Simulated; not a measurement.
# C2H5AlO2: two torsions

A grid of calculations on C2H5AlO2, SMILES CO[C](=O)[AlH2], to see where the energy is lowest and how it rises around there.

Method: RKS SPW92 (LDA)/def2-TZVP; program: unnamed code.

## (1) Starting geometry

SMILES `CO[C](=O)[AlH2]`, 10 atoms, charge 0, spin multiplicity 1.

Atoms are counted from 1 here; the program's logs count them from 0.

Bond lengths: C1–O2 1.454 Å, C1–H6 1.107 Å, C1–H7 1.103 Å, C1–H8 1.107 Å, O2–C3 1.312 Å, C3–O4 1.279 Å, C3–Al5 1.961 Å, O4–Al5 1.993 Å, Al5–H9 1.593 Å, Al5–H10 1.593 Å. Angles: O2–C1–H6 110.3°, O2–C1–H7 105.6°, O2–C1–H8 110.3°, H6–C1–H7 110.8°, H6–C1–H8 109.0°, H7–C1–H8 110.8°, C1–O2–C3 117.3°, O2–C3–O4 121.2°, O2–C3–Al5 166.4°, O4–C3–Al5 72.5°, C3–O4–Al5 69.8°, C3–Al5–O4 37.7°, C3–Al5–H9 117.0°, C3–Al5–H10 117.1°, O4–Al5–H9 113.0°, O4–Al5–H10 113.0°, H9–Al5–H10 125.5°.

Coordinates:

```xyz
10

C    -1.0630   -1.6165   -0.0193
O    -1.0436   -0.2905    0.5779
C    -0.0413    0.4952    0.2636
O     0.8784    0.1068   -0.5356
Al    1.2404    1.9679    0.0780
H    -0.1547   -2.1805    0.2676
H    -1.9693   -2.1065    0.3752
H    -1.1061   -1.5400   -1.1227
H     2.4106    2.0502    1.1561
H     0.9316    3.0626   -1.0378
```

This geometry comes from a loose relaxation at PBE in a small basis, which is not shown.

## (2) Geometry optimisation

Input file input.yaml:

```yaml
crystal:
  periodic: [false, false, false]
  atoms:
    - { symbol: C, position_ang: [-1.063005, -1.616531, -0.019259] }
    - { symbol: O, position_ang: [-1.043596, -0.290458, 0.577884] }
    - { symbol: C, position_ang: [-0.041299, 0.495199, 0.263579] }
    - { symbol: O, position_ang: [0.87841, 0.106795, -0.535566] }
    - { symbol: Al, position_ang: [1.240415, 1.967913, 0.077955] }
    - { symbol: H, position_ang: [-0.154728, -2.18048, 0.267554] }
    - { symbol: H, position_ang: [-1.969282, -2.106482, 0.375163] }
    - { symbol: H, position_ang: [-1.106141, -1.53997, -1.122726] }
    - { symbol: H, position_ang: [2.410611, 2.050223, 1.156144] }
    - { symbol: H, position_ang: [0.931614, 3.062591, -1.037828] }
basis:
  gaussian: { orbitals: def2-TZVP }
hamiltonian:
  xc: lda
output:
  forces: true
relax:
  f_tol: 0.003
  max_steps: 120
```

The run is started by

```
> dft run input.yaml --threads 1 --pin off --max-ram 2560MiB --backend cpu --events-out ev --progress --plain --runs-dir out
```

Output (excerpt; [...] marks lines left out):

```text
Warning: RAYON_NUM_THREADS=1 ignored (pool sized by the plan → 1); use --threads N
[...]
Functional definition: SPW92
[...]
1141 factors; their error is unknown
[...]
mean field -12771.01086260 eV, -469.3259926984 hartree, gradient 3.6e-5 eV, S^2 0.000000; 0 other end points of the search recorded, 0 dependent functions left out
[...]
reference -12771.01090746 eV, -469.3259943472 hartree; 23, 23 occupied and 168, 168 virtual orbitals, 1141 factors
relax step   1: F+E_penalty+E_count = -12771.01086260 eV  Δ(F+E_penalty+E_count) = +0.000e0 eV  max|allowed force component| = 5.869e-1 eV/Å  Δτ_max = 0.0000 Å  (29 SCF iters, accepted)
[...]
relax step   6: F+E_penalty+E_count = -12771.04794736 eV  Δ(F+E_penalty+E_count) = -1.290e-4 eV  max|allowed force component| = 1.486e-2 eV/Å  Δτ_max = 0.0044 Å  (35 SCF iters, accepted)
[...]
relax step   7: F+E_penalty+E_count = -12771.04798056 eV  Δ(F+E_penalty+E_count) = -3.320e-5 eV  max|allowed force component| = 1.089e-3 eV/Å  Δτ_max = 0.0027 Å  (35 SCF iters, accepted)
1141 factors; their error is unknown
[...]
mean field -12771.04798056 eV, -469.3273567583 hartree, gradient 1.7e-5 eV, S^2 0.000000; 1 other end points of the search recorded, 0 dependent functions left out
[...]
reference -12771.04802512 eV, -469.3273583958 hartree; 23, 23 occupied and 168, 168 virtual orbitals, 1141 factors
Total energy: -12771.04802512 eV, -469.3273583958 hartree
Atom 0 at    -1.041538    -1.586538    -0.019791 Å, force    -0.001009     0.000071     0.000691 eV/Å
Atom 1 at    -1.049516    -0.283876     0.586727 Å, force     0.000886    -0.001089    -0.000743 eV/Å
Atom 2 at    -0.063752     0.497079     0.280695 Å, force    -0.000044     0.000843     0.000089 eV/Å
Atom 3 at     0.846511     0.110811    -0.513004 Å, force    -0.000492    -0.000217     0.000277 eV/Å
Atom 4 at     1.224358     1.923132     0.068123 Å, force     0.000035     0.000091     0.000074 eV/Å
Atom 5 at    -0.129712    -2.131953     0.266684 Å, force     0.000267     0.000333     0.000486 eV/Å
Atom 6 at    -1.937695    -2.093520     0.355907 Å, force     0.000152    -0.000388    -0.000473 eV/Å
Atom 7 at    -1.070556    -1.493819    -1.115944 Å, force     0.000069     0.000575    -0.000160 eV/Å
Atom 8 at     2.391821     1.998868     1.140699 Å, force     0.000164    -0.000162    -0.000095 eV/Å
Atom 9 at     0.913078     3.008616    -1.047198 Å, force    -0.000027    -0.000058    -0.000146 eV/Å
Dipole moment:    -0.288182    -0.487277    -0.030074 e Å
```

Wall time 37 s (1 thread of Arm Neoverse V1, shared host); peak memory 0.38 GiB.

Step by step:

| step | energy from step 1 (eV) | largest force component (eV/Å) |
| --- | --- | --- |
| 1 | 0.0000 | 0.5869 |
| 2 | -0.0289 | 0.3097 |
| 3 | -0.0357 | 0.0821 |
| 4 | -0.0365 | 0.0691 |
| 5 | -0.0370 | 0.0339 |
| 6 | -0.0371 | 0.0149 |
| 7 | -0.0371 | 0.0011 |

Bond lengths before and after, largest changes first:

| bond | before (Å) | after (Å) | change (Å) |
| --- | --- | --- | --- |
| O4–Al5 | 1.993 | 1.940 | -0.052 |
| C3–Al5 | 1.961 | 1.933 | -0.028 |
| C1–O2 | 1.454 | 1.437 | -0.017 |
| O2–C3 | 1.312 | 1.294 | -0.017 |
| C3–O4 | 1.279 | 1.268 | -0.011 |
| C1–H7 | 1.103 | 1.096 | -0.007 |
| C1–H8 | 1.107 | 1.100 | -0.007 |
| C1–H6 | 1.107 | 1.100 | -0.006 |

## (3) The grid

The axes are (1) dihedral C1–O2–C3–O4: 12 values from −180 to 150 °, periodic; (2) dihedral H6–C1–O2–C3: 11 values from −30 to 150 °.

Nothing else is relaxed (all other coordinates rigid). Energies count from the relaxed molecule at the same level. Points are written as (first, second).

Of the runs on the grid, 3 are shown in the steps below; the others differ only in the two coordinates.

## (4) Grid point (0°, 60°)

Input file input.yaml:

```yaml
crystal:
  periodic: [false, false, false]
  atoms:
    - { symbol: C, position_ang: [-1.041538, -1.586538, -0.019791] }
    - { symbol: O, position_ang: [-1.049516, -0.283876, 0.586727] }
    - { symbol: C, position_ang: [-0.065375, 0.498183, 0.278303] }
    - { symbol: O, position_ang: [0.843434, 0.112905, -0.517541] }
    - { symbol: Al, position_ang: [1.220599, 1.92569, 0.062579] }
    - { symbol: H, position_ang: [-0.129712, -2.131953, 0.266684] }
    - { symbol: H, position_ang: [-1.937695, -2.09352, 0.355907] }
    - { symbol: H, position_ang: [-1.070556, -1.493819, -1.115944] }
    - { symbol: H, position_ang: [2.390527, 2.002822, 1.132366] }
    - { symbol: H, position_ang: [0.905426, 3.010751, -1.05206] }
basis:
  gaussian: { orbitals: def2-TZVP }
hamiltonian:
  xc: lda
output:
  forces: true
```

The run is started by

```
> dft run input.yaml --threads 1 --pin off --max-ram 2560MiB --backend cpu --events-out ev --progress --plain --runs-dir out
```

Output (excerpt; [...] marks lines left out):

```text
Warning: RAYON_NUM_THREADS=1 ignored (pool sized by the plan → 1); use --threads N
[...]
[... 1 set-up line as earlier in the session ...]
[...]
1141 factors; their error is unknown
[...]
mean field -12771.04798170 eV, -469.3273568003 hartree, gradient 3.8e-5 eV, S^2 0.000000; 0 other end points of the search recorded, 0 dependent functions left out
[...]
reference -12771.04802627 eV, -469.3273584383 hartree; 23, 23 occupied and 168, 168 virtual orbitals, 1141 factors
Total energy: -12771.04802627 eV, -469.3273584383 hartree
Atom 0 at    -1.041538    -1.586538    -0.019791 Å, force    -0.001519     0.000475    -0.000123 eV/Å
Atom 1 at    -1.049516    -0.283876     0.586727 Å, force     0.000905    -0.001102    -0.000711 eV/Å
Atom 2 at    -0.065375     0.498183     0.278303 Å, force     0.000054     0.000786     0.000228 eV/Å
Atom 3 at     0.843434     0.112905    -0.517541 Å, force    -0.000434    -0.000265     0.000371 eV/Å
Atom 4 at     1.220599     1.925690     0.062579 Å, force     0.000020     0.000096     0.000062 eV/Å
Atom 5 at    -0.129712    -2.131953     0.266684 Å, force     0.000311     0.000392     0.000634 eV/Å
Atom 6 at    -1.937695    -2.093520     0.355907 Å, force     0.000394    -0.000576    -0.000080 eV/Å
Atom 7 at    -1.070556    -1.493819    -1.115944 Å, force     0.000138     0.000407    -0.000130 eV/Å
Atom 8 at     2.390527     2.002822     1.132366 Å, force     0.000162    -0.000158    -0.000099 eV/Å
Atom 9 at     0.905426     3.010751    -1.052060 Å, force    -0.000031    -0.000057    -0.000151 eV/Å
Dipole moment:    -0.287707    -0.487601    -0.029371 e Å
```

Wall time 4.1 s (1 thread of Arm Neoverse V1, shared host); peak memory 0.2 GiB.

That is 0 kJ/mol from the zero.

## (5) The run at (−90°, 6°)

Input file input.yaml:

```yaml
crystal:
  periodic: [false, false, false]
  atoms:
    - { symbol: C, position_ang: [-1.041538, -1.586538, -0.019791] }
    - { symbol: O, position_ang: [-1.049516, -0.283876, 0.586727] }
    - { symbol: C, position_ang: [0.020889, 0.055379, 1.230479] }
    - { symbol: O, position_ang: [0.143017, -0.202535, 2.465916] }
    - { symbol: Al, position_ang: [1.736823, 0.707993, 1.836866] }
    - { symbol: H, position_ang: [-0.129712, -2.131953, 0.266684] }
    - { symbol: H, position_ang: [-1.937695, -2.09352, 0.355907] }
    - { symbol: H, position_ang: [-1.070556, -1.493819, -1.115944] }
    - { symbol: H, position_ang: [1.804092, 2.226242, 2.294602] }
    - { symbol: H, position_ang: [2.976977, -0.266364, 1.658659] }
basis:
  gaussian: { orbitals: def2-TZVP }
hamiltonian:
  xc: lda
output:
  forces: true
```

The run is started by

```
> dft run input.yaml --threads 1 --pin off --max-ram 2560MiB --backend cpu --events-out ev --progress --plain --runs-dir out
```

Output (excerpt; [...] marks lines left out):

```text
Warning: RAYON_NUM_THREADS=1 ignored (pool sized by the plan → 1); use --threads N
[...]
[... 1 set-up line as earlier in the session ...]
[...]
1141 factors; their error is unknown
[...]
mean field -12770.22502692 eV, -469.2971137699 hartree, gradient 5.6e-5 eV, S^2 0.000000; 0 other end points of the search recorded, 0 dependent functions left out
[...]
reference -12770.22507164 eV, -469.2971154133 hartree; 23, 23 occupied and 168, 168 virtual orbitals, 1141 factors
Total energy: -12770.22507164 eV, -469.2971154133 hartree
Atom 0 at    -1.041538    -1.586538    -0.019791 Å, force    -0.071625     0.272479     0.165332 eV/Å
Atom 1 at    -1.049516    -0.283876     0.586727 Å, force    -0.707368    -0.449418    -0.499649 eV/Å
Atom 2 at     0.020889     0.055379     1.230479 Å, force     1.035307     0.259182     0.862165 eV/Å
Atom 3 at     0.143017    -0.202535     2.465916 Å, force    -0.310081     0.000340    -0.507327 eV/Å
Atom 4 at     1.736823     0.707993     1.836866 Å, force     0.112721     0.172012    -0.040543 eV/Å
Atom 5 at    -0.129712    -2.131953     0.266684 Å, force    -0.068290    -0.092782     0.069302 eV/Å
Atom 6 at    -1.937695    -2.093520     0.355907 Å, force     0.013366    -0.247183    -0.078375 eV/Å
Atom 7 at    -1.070556    -1.493819    -1.115944 Å, force    -0.063976     0.111204    -0.012739 eV/Å
Atom 8 at     1.804092     2.226242     2.294602 Å, force     0.030587    -0.000592     0.024495 eV/Å
Atom 9 at     2.976977    -0.266364     1.658659 Å, force     0.029360    -0.025240     0.017339 eV/Å
Dipole moment:    -0.236545    -0.418953    -0.391922 e Å
```

It took 4.2 s on 1 thread of Arm Neoverse V1, shared host; peak memory 0.2 GiB.

On the map this point reads 79 kJ/mol.

## (6) Point (60°, 150°)

Input file input.yaml:

```yaml
crystal:
  periodic: [false, false, false]
  atoms:
    - { symbol: C, position_ang: [-1.041538, -1.586538, -0.019791] }
    - { symbol: O, position_ang: [-1.049516, -0.283876, 0.586727] }
    - { symbol: C, position_ang: [-1.662393, 0.649542, -0.067787] }
    - { symbol: O, position_ang: [-2.896413, 0.546494, -0.340395] }
    - { symbol: Al, position_ang: [-2.218465, 2.222624, -1.044637] }
    - { symbol: H, position_ang: [-0.129712, -2.131953, 0.266684] }
    - { symbol: H, position_ang: [-1.937695, -2.09352, 0.355907] }
    - { symbol: H, position_ang: [-1.070556, -1.493819, -1.115944] }
    - { symbol: H, position_ang: [-2.016159, 2.196401, -2.618648] }
    - { symbol: H, position_ang: [-2.661607, 3.480338, -0.183885] }
basis:
  gaussian: { orbitals: def2-TZVP }
hamiltonian:
  xc: lda
output:
  forces: true
```

The run is started by

```
> dft run input.yaml --threads 1 --pin off --max-ram 2560MiB --backend cpu --events-out ev --progress --plain --runs-dir out
```

Output (excerpt; [...] marks lines left out):

```text
Warning: RAYON_NUM_THREADS=1 ignored (pool sized by the plan → 1); use --threads N
[...]
[... 1 set-up line as earlier in the session ...]
[...]
1141 factors; their error is unknown
[...]
mean field -12770.42628002 eV, -469.3045096849 hartree, gradient 6.0e-5 eV, S^2 0.000000; 0 other end points of the search recorded, 0 dependent functions left out
[...]
reference -12770.42632478 eV, -469.3045113299 hartree; 23, 23 occupied and 168, 168 virtual orbitals, 1141 factors
Total energy: -12770.42632478 eV, -469.3045113299 hartree
Atom 0 at    -1.041538    -1.586538    -0.019791 Å, force    -0.753114    -0.057871     0.393581 eV/Å
Atom 1 at    -1.049516    -0.283876     0.586727 Å, force     1.459816    -0.349336    -0.323510 eV/Å
Atom 2 at    -1.662393     0.649542    -0.067787 Å, force    -0.892535     0.707966     0.270506 eV/Å
Atom 3 at    -2.896413     0.546494    -0.340395 Å, force     0.369846    -0.316388    -0.390275 eV/Å
Atom 4 at    -2.218465     2.222624    -1.044637 Å, force    -0.012249     0.190345     0.126984 eV/Å
Atom 5 at    -0.129712    -2.131953     0.266684 Å, force    -0.032373     0.274909     0.208768 eV/Å
Atom 6 at    -1.937695    -2.093520     0.355907 Å, force    -0.037701    -0.462696    -0.229425 eV/Å
Atom 7 at    -1.070556    -1.493819    -1.115944 Å, force    -0.085014     0.014404     0.001143 eV/Å
Atom 8 at    -2.016159     2.196401    -2.618648 Å, force     0.005486    -0.011916    -0.026754 eV/Å
Atom 9 at    -2.661607     3.480338    -0.183885 Å, force    -0.022162     0.010583    -0.031018 eV/Å
Dipole moment:     0.231627    -0.551226    -0.018403 e Å
```

It took 4.2 s on 1 thread of Arm Neoverse V1, shared host; peak memory 0.2 GiB.

That is 60 kJ/mol from the zero.

## (7) All points together

132 points were computed. Energies in kJ/mol, from the relaxed molecule at the same level:

```csv
"dihedral H6–C1–O2–C3 (°) ↓, dihedral C1–O2–C3–O4 (°) →",−180,−150,−120,−90,−60,−30,0,30,60,90,120,150
150,11,28,62,78,55,20,4,22,60,77,54,23
132,10,26,61,80,56,19,5,22,60,79,56,22
114,9,23,58,79,57,19,4,21,58,79,58,24
96,9,22,54,76,57,19,2,20,56,77,59,25
78,10,22,53,73,56,18,1,19,54,74,57,25
60,10,24,54,72,54,18,0,18,54,72,54,24
42,10,25,57,74,54,19,1,18,56,73,53,22
24,9,25,59,77,56,20,2,19,57,76,54,22
6,9,24,58,79,58,21,4,19,57,79,58,23
−12,10,22,56,79,60,22,5,19,56,80,61,26
−30,11,23,54,77,60,22,4,20,55,78,62,28
```

The largest force on an atom (eV/Å) at each point:

```tsv
dihedral H6–C1–O2–C3 (°) ↓, dihedral C1–O2–C3–O4 (°) →	−180	−150	−120	−90	−60	−30	0	30	60	90	120	150
150	0.63	1.22	1.68	1.31	1.18	0.80	0.39	1.36	1.54	1.31	1.26	0.77
132	0.63	1.08	1.52	1.35	1.24	0.82	0.33	1.30	1.43	1.35	1.31	0.82
114	0.63	0.95	1.36	1.36	1.26	0.86	0.32	1.19	1.30	1.37	1.33	0.86
96	0.64	0.87	1.32	1.35	1.23	0.93	0.21	1.08	1.22	1.37	1.31	0.86
78	0.64	0.85	1.30	1.33	1.19	0.98	0.13	1.02	1.19	1.34	1.33	0.84
60	0.65	0.86	1.33	1.32	1.20	1.00	0.00	1.00	1.20	1.32	1.33	0.86
42	0.64	0.84	1.33	1.34	1.19	1.02	0.13	0.98	1.19	1.33	1.30	0.85
24	0.64	0.86	1.31	1.37	1.22	1.08	0.21	0.93	1.23	1.35	1.32	0.87
6	0.63	0.86	1.33	1.37	1.30	1.19	0.32	0.86	1.26	1.36	1.36	0.95
−12	0.63	0.82	1.31	1.35	1.43	1.30	0.33	0.82	1.24	1.35	1.52	1.08
−30	0.63	0.77	1.26	1.31	1.54	1.36	0.39	0.80	1.18	1.31	1.68	1.22
```

Energy (kJ/mol) at eleven even steps along the easiest path on the interpolated surface, from its minimum near (0°, 60°): 0, 9, 36, 60, 72, 59, 38, 16, 10, 9, 9.

## (8) Summary of results

| quantity | value |
| --- | --- |
| lowest point | (0°, 60°), 0 kJ/mol |
| highest computed point | (−90°, 132°), 80 kJ/mol above the lowest |
| largest force on an atom (eV/Å) | 0.00 at (0°, 60°) to 1.68 at (−120°, 150°); 0.00 at the lowest point |
| time for the whole task | 12 min on 1 thread, shared host |

**Reading.** The lowest computed point is at (0°, 60°), 0 kJ/mol from the relaxed molecule at the same level. There is a further well near (−180°, 6°) (9 kJ/mol above the lowest at that grid point). The highest computed point, (−90°, 132°), lies 80 kJ/mol above the lowest. On the interpolated surface the easiest way out of the lowest well to the well at (−180°, 6°) passes a barrier of about 72 kJ/mol. Round the minimum the two coordinates are nearly uncoupled.
